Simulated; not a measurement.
# CaHI: a closer look at a trial structure

Aim: for this structure of CaHI, see whether it has a gap, which orbitals make up the states near it and how charge is shared, tighten the relaxation and test it by its phonons.

Method: DFT PBE, scalar-relativistic, plane waves, PAW.

1 further run of the same task is left out (it didn't finish).

## Step 1: The system as given

Symmetry: P4/nmm, No. 129, tetragonal system. The conventional cell has a = 4.022 Å, b = 4.022 Å, c = 9.848 Å, α = 90.00°, β = 90.00°, γ = 90.00°. Ca (site symmetry 4mm) has 4 H at 2.35 Å and 4 I at 3.26 Å as nearest neighbours. Around H (site symmetry -4m2) lie 4 Ca at 2.35 Å. I (site symmetry 4mm) is surrounded by 4 Ca at 3.26 Å.

Coordinates:

```
CELL_PARAMETERS angstrom
4.02216 0.00000 0.00000
0.00000 4.02216 0.00000
0.00000 0.00000 9.84756
ATOMIC_POSITIONS crystal
Ca 0.00000 0.50000 0.12351
Ca 0.50000 0.00000 0.87649
H 0.50000 0.50000 0.00000
H 0.00000 0.00000 0.00000
I 0.00000 0.50000 0.71370
I 0.50000 0.00000 0.28630
```

It is the end of an earlier relaxation with the same method, from a distorted copy of a database structure. At a tolerance of 0.02 Å it has space group P4/nmm (No. 129); it has 26.55 Å³/atom, an uncorrected energy of -1.12 eV/atom over the elements.

## Step 2: Bands, states and charges

The input, input.yaml:

```yaml
crystal:
  lattice:
    - [4.022161032, 0.0, 0.0]
    - [0.0, 4.022161032, 0.0]
    - [0.0, 0.0, 9.8475555492]
  atoms:
    - { symbol: Ca, position: [0.0, 0.5, 0.1235058791] }
    - { symbol: Ca, position: [0.5, 0.0, 0.8764941209] }
    - { symbol: H, position: [0.5, 0.5, 0.0] }
    - { symbol: H, position: [0.0, 0.0, 0.0] }
    - { symbol: I, position: [0.0, 0.5, 0.7136998437] }
    - { symbol: I, position: [0.5, 0.0, 0.2863001563] }
basis:
  ecutwfc: 420
kpoints:
  mp_grid: { grid: [6, 6, 4] }
  band_path:
    path:
      - [[0.0, 0.0, 0.0], [0.0, 0.5, 0.0], [0.5, 0.5, 0.0], [0.0, 0.0, 0.0], [0.0, 0.0, 0.5], [0.0, 0.5, 0.5], [0.5, 0.5, 0.5], [0.0, 0.0, 0.5]]
      - [[0.0, 0.5, 0.0], [0.0, 0.5, 0.5]]
      - [[0.5, 0.5, 0.0], [0.5, 0.5, 0.5]]
    npoints: 14
hamiltonian:
  xc: pbe
scf:
  occupations: { method: gaussian, width: 0.02 }
  n_extra_bands: 15
output:
  forces: true
  stress: true
  eigenvalues: true
  populations: true
  dos: { projected: true, de: 0.02, nscf_kmesh: { grid: [9, 9, 6] } }
  bader: true
  write_density: true
  write_potential: true
  elf: true
  volumetric_format: npy
```

Run with:

```sh
> dft run input.yaml --threads 1 --pin off --max-ram 2560MiB --backend cpu --events-out ev --progress --plain --runs-dir out
```

The program printed:

```text
Warning: RAYON_NUM_THREADS=1 ignored (pool sized by the plan → 1); use --threads N
scf.n_extra_bands = 15 over 28 filled bands (N_el = 56.0): the run solves 43 bands
Engine: dft, aarch64-unknown-linux-gnu
Pseudopotentials: kind: paw
Pseudopotential: Ca, paw, valence charge 10, recommended cutoff 420 eV (normal), Ca.paw
Pseudopotential: H, paw, valence charge 1, recommended cutoff 420 eV (normal), H.paw
Pseudopotential: I, paw, valence charge 17, recommended cutoff 420 eV (normal), I.paw
Functional definition: PBE
  parameter kappa = 0.804
  parameter beta = 0.06672455060314922
  exchange = pbe_x(kappa = kappa, mu = beta*pi^2/3)
  correlation = pbe_c(beta = beta)
Crystal: 6 atoms, lattice volume = 159.312 Å³
Basis set: ecut = 420 eV, 3097 PW (Γ), exchange–correlation on 54×54×144 points (8 copies of the dense FFT grid, shifted against one another)
Bands: 43, of which v1, the nominal top of the filled ones, is band 28 counted from 1 (27 counted from 0)
Symmetry: 16 space group operations
Space group: P4/nmm (ITA 129), of the structure as read, at distance tolerance 5.4e-5 Å
k-points: 30 of 144
Non-local potential: Ca, projectors of the file, l = 0: 3, l = 1: 2, l = 2: 2
Non-local potential: H, projectors of the file, l = 0: 2, l = 1: 1
Non-local potential: I, projectors of the file, l = 0: 2, l = 1: 2, l = 2: 2, l = 3: 2
PAW form: soft (Blöchl's): semilocal exchange-correlation on the pseudo side does not see the compensation charge
PAW one-centre angular grid: Ca, 110 points (default); XC on 64 Gauss nodes
PAW one-centre angular grid: H, 110 points (default); XC on 64 Gauss nodes
PAW one-centre angular grid: I, 590 points (default); XC on 64 Gauss nodes
Initial density: superposition of atomic densities (neutral atoms: chi_scale 0, normalization atom), corrected by the library's trained network
Initial wavefunctions: pseudopotential atomic-orbital guess
Functional: x = pbe(κ = 0.804, μ = 0.2195149727645171), c = pbe(β = 0.06672455060314922)
SCF iter   1: F=—  HF=-18698.023228 eV  |F-HF|=—  |Δ(HF+E_count)|=         —  Δρ=1.18e-3  dr2=6.64e-3  ethr=1.77e-3  ⟨swp⟩=9.1  Hψ=7451  notcnv=0  defer=45
preconditioner: auto → Resta (q_TF=auto, 2.292 Å⁻¹)  ε∞=2.9  [insulator: Δε(μ)=3.729 eV  Ē_g=9.560 eV  σ=0.020 eV  W_gap=1.00  n_scr=30 (ndim 8)  ℏωp=13.2 eV  f_vac=0.154  D(μ)=0.00/eV (n_scr^D=0)  ε∞_Penn≈2.9]
SCF iter   2: F=—  HF=-18698.025138 eV  |F-HF|=—  |Δ(HF+E_count)|=   1.91e-3  Δρ=8.88e-4  dr2=3.69e-3  ethr=1.19e-5  ⟨swp⟩=2.5  Hψ=1968  notcnv=0  defer=286
SCF iter   3: F=—  HF=-18698.024673 eV  |F-HF|=—  |Δ(HF+E_count)|=   4.66e-4  Δρ=5.30e-4  dr2=8.77e-4  ethr=6.59e-6  ⟨swp⟩=2.0  Hψ=1305  notcnv=0  defer=286
SCF iter   4: F=—  HF=-18698.024794 eV  |F-HF|=—  |Δ(HF+E_count)|=   1.22e-4  Δρ=1.72e-4  dr2=1.77e-4  ethr=1.57e-6  ⟨swp⟩=2.0  Hψ=1463  notcnv=0  defer=286
SCF iter   5: F=—  HF=-18698.024774 eV  |F-HF|=—  |Δ(HF+E_count)|=   2.07e-5  Δρ=6.46e-5  dr2=3.39e-5  ethr=3.17e-7  ⟨swp⟩=2.0  Hψ=1174  notcnv=0  defer=286
SCF iter   6: F=—  HF=-18698.024770 eV  |F-HF|=—  |Δ(HF+E_count)|=   3.92e-6  Δρ=2.16e-5  dr2=4.62e-6  ethr=6.05e-8  ⟨swp⟩=2.0  Hψ=1204  notcnv=0  defer=286
SCF iter   7: F=—  HF=-18698.024769 eV  |F-HF|=—  |Δ(HF+E_count)|=   8.78e-7  Δρ=7.91e-6  dr2=6.43e-7  ethr=8.24e-9  ⟨swp⟩=2.0  Hψ=1213  notcnv=0  defer=286
SCF iter   8: F=-18698.024769 eV  HF=-18698.024769 eV  |F-HF|=3.36e-8  |Δ(HF+E_count)|=   1.37e-7  Δρ=1.80e-6  dr2=3.82e-8  ethr=1.79e-10  ⟨swp⟩=15.2  Hψ=10222  notcnv=0
SCF 1 converged in 8 iterations: F = -18698.024769 eV  dr2 = 3.82e-8
NSCF: frozen V_eff on 129 k-points
NSCF: frozen V_eff on 60 k-points
SCF converged after 8 iterations
Free energy (F): -18698.024769 eV
Harris-Foulkes:  -18698.024769 eV  (|F-HF|=3.36e-8)
Internal energy: -18698.024769 eV  (E = F + TS)
E sigma→0 (E₀):  -18698.024769 eV
Fermi energy:    5.809380 eV
--- Per-component energies (eV) ---
  E_band       = -1111.101391
  E_kinetic    = 960.714092
  E_local      = -6170.894438  (includes V_loc(G=0)·N_el)
  E_nonlocal   = -51.306067
  E_hartree    = 2869.975168
  E_xc         = -549.873831
  E_vxc        = -624.498342  (∫ρ·V_xc dr)
  E_paw        = -11351.062539  (= ΣΔE_a)
  E_vpaw       = -965.065763  (= ΣTr[D̂ρ^β])
  E_aug_tail   = -0.002377  (compensation charges beyond the density's cutoff)
  E_ewald      = -4405.574777
  E_smearing   = -0.000000  (= −TS)
  E_closure    = 0.000000  (closes the sum)
  Σ components = -18698.024769   (vs F -18698.024769, Δ=0.00e0)
--- Forces (eV/Å), atoms counted from 1 ---
  atom   1  Ca     0.00000000     0.00000000    -0.00295706
  atom   2  Ca     0.00000000     0.00000000     0.00295706
  atom   3  H      0.00000000     0.00000000     0.00000000
  atom   4  H      0.00000000     0.00000000     0.00000000
  atom   5  I      0.00000000     0.00000000    -0.00018831
  atom   6  I      0.00000000     0.00000000     0.00018831
  max |Σ_I F_I| component: 0.00e0 eV/Å
--- Stress (GPa, compression-positive) ---
        0.003587       0.000000       0.000000
        0.000000       0.003587       0.000000
        0.000000       0.000000       0.003819
  P = ⅓ Tr σ = 0.0037 GPa (0.037 kbar)
--- Band table (eV; the first three rows and the last of 30) ---
  k-point 0: bands = ["-39.3594", "-39.3594", "-39.3570", "-39.3570", "-39.3510", "-39.3510", "-39.3509", "-39.3509", "-39.3481", "-39.3480", "-35.3808", "-35.3632", "-16.4787", "-16.3839", "-16.3625", "-16.3625", "-16.3116", "-16.3116", "-7.3644", "-7.2884", "0.2058", "2.5331", "3.2422", "3.4028", "3.7507", "3.7507", "3.7838", "3.7838", "7.7860", "8.3519", "8.7961", "8.7961", "9.0441", "9.2203", "9.5506", "10.1496", "10.1867", "10.2094", "10.5640", "10.5640", "11.8167", "12.8581", "13.1722"]
  k-point 1: bands = ["-39.3594", "-39.3594", "-39.3570", "-39.3570", "-39.3510", "-39.3510", "-39.3509", "-39.3509", "-39.3481", "-39.3481", "-35.3808", "-35.3632", "-16.4787", "-16.3839", "-16.3625", "-16.3625", "-16.3116", "-16.3116", "-7.3537", "-7.2995", "0.2399", "2.2884", "3.2421", "3.6994", "3.7379", "3.7379", "3.7970", "3.7970", "7.7801", "8.2684", "8.7961", "8.7961", "8.8313", "9.0950", "9.5508", "10.1494", "10.2276", "10.4564", "10.5526", "10.5526", "11.9784", "12.6181", "13.2917"]
  k-point 2: bands = ["-39.3594", "-39.3594", "-39.3570", "-39.3570", "-39.3510", "-39.3510", "-39.3509", "-39.3509", "-39.3481", "-39.3481", "-35.3808", "-35.3632", "-16.4787", "-16.3839", "-16.3625", "-16.3625", "-16.3116", "-16.3116", "-7.3316", "-7.3219", "0.2767", "2.1093", "3.2422", "3.7292", "3.7292", "3.8060", "3.8060", "3.9355", "7.7743", "8.0952", "8.7593", "8.7961", "8.7961", "9.0117", "9.5509", "10.1492", "10.2709", "10.5414", "10.5414", "10.5823", "12.1777", "12.4556", "13.4541"]
  k-point 29: bands = ["-39.3601", "-39.3601", "-39.3550", "-39.3550", "-39.3512", "-39.3512", "-39.3512", "-39.3512", "-39.3473", "-39.3473", "-35.3646", "-35.3646", "-16.4451", "-16.4451", "-16.4095", "-16.4095", "-16.3543", "-16.3543", "-6.7588", "-6.7588", "1.8151", "1.8151", "1.8471", "1.8471", "2.6826", "2.6826", "2.9839", "2.9839", "7.9328", "7.9328", "9.0018", "9.0018", "10.0443", "10.0443", "10.5869", "10.5869", "10.6283", "10.6283", "10.7354", "10.7354", "11.4481", "11.4481", "12.2732"]
--- Löwdin populations: 6 sites ---
  site symbol       q [e]
     0     Ca      8.4322
     1     Ca      8.4322
     2      H      1.6744
     3      H      1.6744
     4      I     17.6113
     5      I     17.6113
  spilling = 0.010076 (of n_electrons = 56.000000)
--- Bader charges: 6 sites ---
  site symbol  charge [e]  shift [e]
     0     Ca      1.4630     0.0001
     1     Ca      1.4630     0.0001
     2      H     -0.7277     0.0001
     3      H     -0.7277     0.0001
     4      I     -0.7352     0.0000
     5      I     -0.7352     0.0000
  estimated error of the sums over rays = 1.3e-4 e
```

Run time: 80 s. Hardware: 1 thread of Arm Neoverse V1, shared host; peak memory 0.69 GiB.

Per atom:

```
atom  Löwdin electrons  Bader charge (e)  Bader volume (Å³)
 Ca1              8.43             +1.46               14.4
 Ca2              8.43             +1.46               14.4
  H3              1.67             -0.73               11.2
  H4              1.67             -0.73               11.2
  I5             17.61             -0.74               51.1
  I6             17.61             -0.74               51.1
```

The Löwdin counts miss 0.56 of the 56 electrons, which the atomic orbitals do not span, so they are no charges.

From bands.tsv, the levels nearest the gap at the path's corners, in eV from the valence-band top:

| point | band 25 | band 26 | band 27 | band 28 | band 29 | band 30 | band 31 | band 32 |
| --- | --- | --- | --- | --- | --- | --- | --- | --- |
| Γ | -0.21 | -0.21 | -0.18 | -0.18 | 3.82 | 4.39 | 4.83 | 4.83 |
| X | -0.46 | -0.46 | -0.04 | -0.04 | 4.18 | 4.18 | 4.86 | 4.86 |
| M | -1.30 | -1.30 | -0.97 | -0.97 | 3.72 | 3.72 | 5.45 | 5.45 |
| Γ | -0.21 | -0.21 | -0.18 | -0.18 | 3.82 | 4.39 | 4.83 | 4.83 |
| Z | -0.23 | -0.16 | -0.16 | -0.03 | 3.81 | 4.13 | 4.80 | 4.83 |
| R | -0.61 | -0.61 | -0.04 | -0.04 | 4.37 | 4.37 | 4.88 | 4.88 |
| A | -1.28 | -1.28 | -0.98 | -0.98 | 3.97 | 3.97 | 5.04 | 5.04 |
| Z | -0.23 | -0.16 | -0.16 | -0.03 | 3.81 | 4.13 | 4.80 | 4.83 |
| X | -0.46 | -0.46 | -0.04 | -0.04 | 4.18 | 4.18 | 4.86 | 4.86 |
| R | -0.61 | -0.61 | -0.04 | -0.04 | 4.37 | 4.37 | 4.88 | 4.88 |
| M | -1.30 | -1.30 | -0.97 | -0.97 | 3.72 | 3.72 | 5.45 | 5.45 |
| A | -1.28 | -1.28 | -0.98 | -0.98 | 3.97 | 3.97 | 5.04 | 5.04 |

Highest filled and lowest empty level along the path:

```
distance (1/Å)  highest filled (eV)  lowest empty (eV)
          0.00                -0.18               3.82
          0.22                -0.15               4.07
          0.45                -0.09               4.07
          0.67                -0.04               4.11
          0.89                -0.17               4.20
          1.12                -0.56               4.28
          1.34                -0.78               3.97
          1.56                -0.97               3.72
          1.88                -0.56               4.04
          2.19                -0.26               4.26
          2.51                -0.17               4.00
          2.71                -0.18               3.82
          2.80                -0.17               3.82
          2.89                -0.11               3.81
          2.99                -0.03               3.81
          3.21                -0.02               4.08
          3.43                -0.06               4.14
          3.66                -0.03               4.28
          3.88                -0.17               4.41
          4.10                -0.64               4.51
          4.32                -0.81               4.18
          4.55                -0.98               3.97
          4.86                -0.54               4.14
          5.18                -0.15               4.10
          5.49                 0.00               3.99
          5.68                -0.04               4.18
          5.77                -0.04               4.23
          5.86                -0.04               4.31
          5.95                -0.04               4.37
          6.02                -0.97               3.73
          6.11                -0.98               3.80
          6.20                -0.98               3.91
          6.29                -0.98               3.97
```

States per cell in windows of 1 eV, from dos.tsv and pdos.tsv (zero at the valence-band top):

```csv
from,to,total,Ca 4s,H 1s,I 5p
-3,-2,2.32,0.30,0.53,1.40
-2,-1,5.81,0.09,1.10,4.36
-1,0,6.83,0.03,1.21,5.27
0,1,0.00,0.00,0.00,0.00
1,2,0.00,0.00,0.00,0.00
2,3,0.00,0.00,0.00,0.00
3,4,0.22,0.09,0.00,0.01
4,5,6.48,0.49,0.02,0.14
5,6,5.85,0.43,0.05,0.11
6,7,8.27,0.70,0.06,0.18
7,8,4.55,0.44,0.13,0.09
```

The solved bands begin to run out at 8.3 eV, so nothing above is shown.

Below -3 eV lie 41 or so more states.

Density in a lattice plane of the grid's cell (edges 4.02 and 9.85 Å, at 0.000 of the third edge), which holds Ca and H and I.

Ten even steps from '0' (0.00 e/Å³) to '9' (17.53 e/Å³):
```
0000000000
0000232000
0000232000
0000000000
0000000000
0000000000
0000000000
0000000000
0000000000
0000000000
0000000000
0000000000
0000121000
0000595000
0000363000
0000000000
0000000000
0000000000
0000000000
1000000000
```
Columns run along the first of these edges and rows up along the second, over one cell in 10 and 20 even steps from the bottom left corner. Atoms in the plane (fractional): Ca at (0.50, 0.88), H at (0.00, 0.00), I at (0.50, 0.29).

ELF in the same plane.

Ten even steps from ' ' (0.00) to '@' (1.00):
```
@@@@--::**%%**::--@@
**--  **%%%%%%**  --
      **%%%%%%**    
      ::##%%##::    
          ..        
                    
                    
                    
                    
        ..::..      
    ::++######++::  
  ..**##########**..
  --##**++==++**##--
  ==##**::==::**##==
  ==##**--::--**##==
  ::**##**++**##**::
  ..::++******++::..
**==....::::::....==
@@@@##..      ..##@@
@@@@%%..      ..%%@@
```
Columns run along the first of these edges and rows up along the second, over one cell in 10 and 20 even steps from the bottom left corner. Atoms in the plane (fractional): Ca at (0.50, 0.88), H at (0.00, 0.00), I at (0.50, 0.29).

Both are smooth fields of the valence electrons: close to the nuclei they are not physical.

Maxima of ELF outside the ion cores: 1.00 at H; 0.82 beside I, off the lines to its neighbours, 1.3 Å from I; 0.79 on the I–Ca line, 1.3 Å from I.

[end of part 1 of 4]
